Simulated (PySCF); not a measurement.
# Si2HCl3F2 (SMILES F[Si](F)(Cl)[SiH](Cl)Cl) at 4 levels

Aim: a comparison of 4 runs (B3LYP/6-31G*, M06-L/6-31G*, PBE0/6-31G*, SVWN5/6-31G*) of Si2HCl3F2. 

Program for the calculation: PySCF 2.14.0.

## Step 1: The system as given

Si2HCl3F2 has 8 atoms, charge 0, and is taken as a singlet. As SMILES, `F[Si](F)(Cl)[SiH](Cl)Cl`. The shape is that of a PBE0-D4/def2-TZVP optimisation. This is one conformer, not always the lowest.

Bond lengths: F1–Si2 1.582 Å, Si2–F3 1.582 Å, Si2–Cl4 2.023 Å, Si2–Si5 2.337 Å, Si5–Cl6 2.041 Å, Si5–Cl7 2.041 Å, Si5–H8 1.478 Å. Some angles: F1–Si2–F3 106.9°, F1–Si2–Cl4 108.8°, F1–Si2–Si5 110.6°, F3–Si2–Cl4 108.8°, F3–Si2–Si5 110.6°, Cl4–Si2–Si5 111.0°, Si2–Si5–Cl6 107.4°, Si2–Si5–Cl7 107.4°, Cl6–Si5–Cl7 110.6°, Si2–Si5–H8 114.1°.

## Step 2: A single-point energy at B3LYP/6-31G(d) (spherical functions) (run 1)

The input, start.xyz:

```xyz
8
Cl3F2HSi2
F     -0.505600     0.353600    -2.237100
Si    -0.512800    -0.524100    -0.920800
F      0.111600    -1.927100    -1.300900
Cl    -2.428000    -0.800600    -0.331900
Si     0.738900     0.505800     0.762500
Cl    -0.142700     2.300700     1.169100
Cl     0.678300    -0.709700     2.400500
H      2.152500     0.744200     0.402700
```

The input, job.py:

```python
from pyscf import gto, dft

molecule = gto.M(
    atom='start.xyz',
    max_memory=1860,
    spin=0,
    verbose=3,
    basis='6-31g*',
)

mf = dft.RKS(molecule, xc='b3lyp')
mf.conv_tol = 1e-10
mf.grids.level = 5
mf.kernel()
if not mf.converged:
    mf = mf.newton().run(mf.mo_coeff, mf.mo_occ)

e_final = mf.e_tot
print('Final energy', e_final)
```

Run with:

```bash
$ OMP_NUM_THREADS=1 python job.py
```

The program printed:

```text
converged SCF energy = -2160.11924313664
Final energy -2160.1192431366435
```

Wall time 48 s (1 thread of Arm Neoverse V1, shared host); peak memory 0.71 GiB.

## Step 3: The energy at M06-L/6-31G(d) (spherical functions) (run 2)

The input, calc.py:

```python
from pyscf import gto, dft

molecule = gto.M(
    atom=[
    ('F', (-0.505600, 0.353600, -2.237100)),
    ('Si', (-0.512800, -0.524100, -0.920800)),
    ('F', (0.111600, -1.927100, -1.300900)),
    ('Cl', (-2.428000, -0.800600, -0.331900)),
    ('Si', (0.738900, 0.505800, 0.762500)),
    ('Cl', (-0.142700, 2.300700, 1.169100)),
    ('Cl', (0.678300, -0.709700, 2.400500)),
    ('H', (2.152500, 0.744200, 0.402700)),
],
    max_memory=1860,
    basis='6-31g*',
    verbose=3,
    charge=0,
)

calc0 = dft.RKS(molecule, xc='m06-l')
calc0.grids.level = 5
calc0.conv_tol = 1e-10
calc0.kernel()
if not calc0.converged:
    calc0 = calc0.newton().run(calc0.mo_coeff, calc0.mo_occ)

energy = calc0.e_tot
print('E = %.10f Eh' % energy)
```

Run with:

```bash
$ OMP_NUM_THREADS=1 python calc.py
```

The program printed:

```text
converged SCF energy = -2160.01062424359
E = -2160.0106242436 Eh
```

Run time: 92 s. Hardware: 1 thread of Arm Neoverse V1, shared host; peak memory 0.71 GiB.

Run 3 isn't shown in full; the table further down has it.

## Step 4: A single-point energy at SVWN5/6-31G(d) (spherical functions) (run 4)

The input, run.py:

```python
from pyscf import gto, dft

system = gto.Mole()
system.atom = [
    ('F', (-0.505600, 0.353600, -2.237100)),
    ('Si', (-0.512800, -0.524100, -0.920800)),
    ('F', (0.111600, -1.927100, -1.300900)),
    ('Cl', (-2.428000, -0.800600, -0.331900)),
    ('Si', (0.738900, 0.505800, 0.762500)),
    ('Cl', (-0.142700, 2.300700, 1.169100)),
    ('Cl', (0.678300, -0.709700, 2.400500)),
    ('H', (2.152500, 0.744200, 0.402700)),
]
system.verbose = 4
system.max_memory = 1860
system.basis = '6-31g*'
system.charge = 0
system.build()

mf = dft.RKS(system, xc='svwn')
mf.conv_tol = 1e-10
mf.grids.level = 5
mf.kernel()
if not mf.converged:
    mf = mf.newton().run(mf.mo_coeff, mf.mo_occ)

energy = mf.e_tot
print('E(%s) = %.9f' % ('SVWN5', energy))
```

Run with:

```bash
$ OMP_NUM_THREADS=1 python run.py
```

The program printed:

```text
PySCF version 2.14.0

[... 80 lines left out ...]
converged SCF energy = -2152.02912206394
E(SVWN5) = -2152.029122064
```

It took 29 s on 1 thread of Arm Neoverse V1, shared host; peak memory 0.48 GiB.

## Step 5: Overview of the runs

| run | level | energy (Eh) | dipole moment (D) | HOMO energy (eV) | LUMO energy (eV) | wall time |
| --- | --- | --- | --- | --- | --- | --- |
| 1 | B3LYP/6-31G* (spherical functions) | -2160.119243 | 1.29 | -8.64 | -1.14 | 48 s |
| 2 | M06-L/6-31G* (spherical functions) | -2160.010624 | 1.32 | -7.94 | -1.54 | 92 s |
| 3 | PBE0/6-31G* (spherical functions) | -2159.169415 | 1.32 | -8.91 | -1.04 | 47 s |
| 4 | SVWN5/6-31G* (spherical functions) | -2152.029122 | 1.20 | -7.64 | -2.06 | 29 s |

## Step 6: Outcome

```
            quantity           value
 run 4: total energy  -2152.02912 Eh
run 4: dipole moment          1.20 D
  run 4: HOMO energy        -7.64 eV
  run 4: LUMO energy        -2.06 eV
run 4: HOMO–LUMO gap         5.57 eV
```

What this shows: The dipole moment (its size) runs from 1.20 D (SVWN5/6-31G*) to 1.32 D (M06-L/6-31G*). The HOMO–LUMO gap runs from 5.57 eV (SVWN5/6-31G*) to 7.87 eV (PBE0/6-31G*). Totals of different functionals can't be ranked against each other. All runs together took 3.6 min, the longest 92 s.
